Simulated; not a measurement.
# TiP: one candidate of a structure search, part 2 of 2

Aim: relax a trial structure of TiP and see where it ends.

DFT PBE, scalar-relativistic, plane waves, PAW. The steps go on from the part before.

## Step 4: Spin check on a coarse mesh

input.yaml

```yaml
crystal:
  lattice:
    - [2.8510115178, 0.0, 0.0]
    - [-1.4255057589, 2.4690484009, 0.0]
    - [0.0, 0.0, 4.8680994948]
  atoms:
    - { symbol: Ti, position: [0.0, 0.0, 0.0], spin: 1.0 }
    - { symbol: P, position: [0.0, 0.0, 0.5] }
basis:
  ecutwfc: 420
kpoints:
  mp_grid: { grid: [6, 6, 4] }
hamiltonian:
  xc: pbe
scf:
  occupations: { method: gaussian, width: 0.1 }
  lower_state_search: "off"
output:
  forces: true
  stress: true
  eigenvalues: true
  populations: true
magnetization:
  spin_polarized: true
```

The run is started by

```
$ dft run input.yaml --threads 1 --pin off --max-ram 2560MiB --backend cpu --events-out ev --progress --plain --runs-dir out
```

Log (excerpt; [...] marks lines left out):

```text
[...]
SCF converged after 20 iterations
Magnetization: -0.0000 μB (8.5000 up, 8.5000 down)
Absolute magnetization: 0.0000 μB (∫|ρ↑−ρ↓|, with the PAW one-centre terms)
Spin contamination: 0.0000 ħ² per cell (⟨S²⟩ above its minimum at these occupations)
Per-site moments (μB) at R_I (Å): [(-9.831870188053116e-6, 1.0040455208025), (-4.7378229840368597e-7, 1.0040455208025)]
Free energy (F): -3254.763055 eV
[...]
       -0.000000       0.000000       0.020522
  P = ⅓ Tr σ = 0.0505 GPa (0.505 kbar)
--- Band table (eV; the first three rows and the last of 42) ---
  k-point 0 ↑: bands = ["-45.5776", "-21.9068", "-21.5135", "-21.5135", "-2.1070", "6.7727", "7.9656", "12.1501", "12.1501", "12.7477", "13.6550", "13.6550", "16.2081"]
[...]
--- Löwdin populations: 2 sites ---
  site symbol       q [e]    m [muB]
     0     Ti     11.6989    -0.0000
     1      P      5.1264    -0.0000
  spilling = 0.010275 (of n_electrons = 17.000000)
```

It took 2.6 s on 1 thread of Arm Neoverse V2, shared host; peak memory 0.28 GiB.

Site by site:

```
atom  Löwdin electrons
 Ti1             11.70
  P2              5.13
```

The Löwdin counts miss 0.17 of the 17 electrons, which the atomic orbitals do not span, so they are no charges.

The same cell is solved with trial moments on Ti. The largest site moment that stays is 0.00 μB and the cell's total 0.00 μB. The workflow keeps spin only above 0.25 μB on a site, so the next run goes without spin.

## Step 5: Final relaxation

The end of the coarse run is made exact in the group found at a tolerance of 0.06 Å and reduced to its primitive cell.

input.yaml

```yaml
crystal:
  lattice:
    - [2.8510115178, 0.0, 0.0]
    - [-1.4255057589, 2.4690484009, 0.0]
    - [0.0, 0.0, 4.8680994948]
  atoms:
    - { symbol: Ti, position: [0.0, 0.0, 0.0] }
    - { symbol: P, position: [0.0, 0.0, 0.5] }
basis:
  ecutwfc: 420
kpoints:
  mp_grid: { grid: [24, 24, 12] }
hamiltonian:
  xc: pbe
scf:
  occupations: { method: gaussian, width: 0.1 }
output:
  forces: true
  stress: true
  eigenvalues: true
  write_density: true
  write_potential: true
  elf: true
  volumetric_format: npy
relax:
  adjacent_minimum: "off"
  f_tol: 0.01
  max_steps: 80
  cell: { stress_tol: 0.05 }
```

The run is started by

```
$ dft run input.yaml --threads 1 --pin off --max-ram 2560MiB --backend cpu --events-out ev --progress --plain --runs-dir out
```

Log (excerpt; [...] marks lines left out):

```text
Warning: RAYON_NUM_THREADS=1 ignored (pool sized by the plan → 1); use --threads N
[...]
Pseudopotentials: kind: paw
Pseudopotential: Ti, paw, valence charge 12, recommended cutoff 420 eV (normal), Ti.paw
Pseudopotential: P, paw, valence charge 5, recommended cutoff 420 eV (normal), P.paw
Functional definition: PBE
[...]
Crystal: 2 atoms, lattice volume = 34.268 Å³
[...]
  F+E_penalty+E_count = -3254.77310337 eV   max|allowed force component| = 4.333e-33 eV/Å   (the final SCF, on the basis selected at the relaxed cell)
  cell:  # Å, volume = 34.2462 Å³
    - [2.8479090410343963, -4.507947497680195e-34, -1.8172663350023283e-33]
    - [-1.4239545205171982, 2.4663615772031666, -6.651656440530944e-34]
    - [-3.102980563951829e-33, -3.102980563951829e-33, 4.875616378124591]
  atoms:
    - { symbol: Ti, position: [-2.6387700639893912e-37, 3.4640256826001837e-50, 0.0] }
    - { symbol: P, position: [2.6387700639909193e-37, 8.552847072295026e-50, 0.5] }
```

Wall time 47 s (1 thread of Arm Neoverse V2, shared host); peak memory 0.48 GiB.

The steps of the relaxation:

| step | E - E(step 1) (eV/cell) | largest force component (eV/Å) | pressure (GPa) | volume (Å³) |
| --- | --- | --- | --- | --- |
| 1 | 0.0000 | 0.0000 | 0.05 | 34.27 |
| 2 | -0.0001 | 0.0000 | 0.07 | 34.22 |
| 3 | -0.0001 | 0.0000 | -0.01 | 34.25 |
| 4 | -0.0001 | 0.0000 | -0.01 | 34.25 |

Step 1 is the start. Step 4 repeats the geometry before it on a plane-wave basis chosen anew for that cell, so its energy need not be comparable with the rows above.

|  | before | after | change |
| --- | --- | --- | --- |
| a (Å) | 2.851 | 2.848 | -0.1 % |
| b (Å) | 2.851 | 2.848 | -0.1 % |
| c (Å) | 4.868 | 4.876 | +0.2 % |
| volume (Å³/atom) | 17.13 | 17.12 | -0.1 % |
| shortest distance (Å) | 2.434 | 2.438 | +0.2 % |
| space group (0.01 Å) | P6/mmm | P6/mmm | same |

The run keeps the 24 symmetry operations of the start, so it could not have lowered the symmetry.

Density in a lattice plane of the grid's cell (edges 2.85 and 4.88 Å, at 0.000 of the third edge), which holds Ti and P.

Ten even steps from ' ' (0.05 e/Å³) to '@' (10.25 e/Å³):
```
@@%%++::              ::++%%
++==::..              ..::==
....                      ..
                            
                            
                            
                            
                            
                            
                            
                            
                            
                            
                            
                            
                            
....                      ..
++==::..              ..::==
@@%%++::              ::++%%
@@@@**--..          ..--**@@
```
Columns run along the first of these edges and rows up along the second, over one cell in 14 and 20 even steps from the bottom left corner. Atoms in the plane (fractional): Ti at (1.00, 0.00), P at (0.00, 0.50).

ELF in the same plane.

Ten even steps from ' ' (0.00) to '@' (0.92):
```
::--****--::::::::::--****--
******==::..::::::..::==****
**++--..  ....::....  ..--++
::::........::::::........::
++++++==----::::::----==++++
@@@@%%%%**==--::--==**%%%%@@
@@@@@@@@##++--::--++##@@@@@@
**##%%%%%%**==--==**%%%%%%##
    --####**==--==**####--  
    ..++##**==--==**##++..  
    --####**==--==**####--  
**##%%%%%%**==--==**%%%%%%##
@@@@@@@@##++--::--++##@@@@@@
@@@@%%%%**==--::--==**%%%%@@
++++++==----::::::----==++++
::::........::::::........::
**++--..  ....::....  ..--++
******==::..::::::..::==****
::--****--::::::::::--****--
  ..++**==::::--::::==**++..
```
Columns run along the first of these edges and rows up along the second, over one cell in 14 and 20 even steps from the bottom left corner. Atoms in the plane (fractional): Ti at (1.00, 0.00), P at (0.00, 0.50).

Both are smooth fields of the valence electrons: close to the nuclei they are not physical.

Outside the cores ELF peaks at 0.93 in the shell around P, 0.7 Å from P; 0.62 between the atoms, 1.6 Å from Ti.

## Step 6: Summary of results

This closing draws on all 2 parts. Changes of volume or cell count from the first structure of part 1.

```
                              quantity                                                                       value
symmetry at the end (tolerance 0.05 Å)                                                space group P6/mmm (No. 191)
                     conventional cell  a = 2.848 Å, b = 2.848 Å, c = 4.876 Å, α = 90.00°, β = 90.00°, γ = 120.00°
                                volume                                                               17.12 Å³/atom
     energy over the elements, black P                                                               +0.29 eV/atom
                       gap on the mesh                                                                none (metal)
```

In words: The space group P6/mmm (No. 191) is kept, and the volume per atom shrinks by 4.3 % from the first guess. The formation energy is positive, so the separate elements lie lower. No finished test with a distortion of lower symmetry is shown, so the end may be a saddle point. Other magnetic orders were not searched.
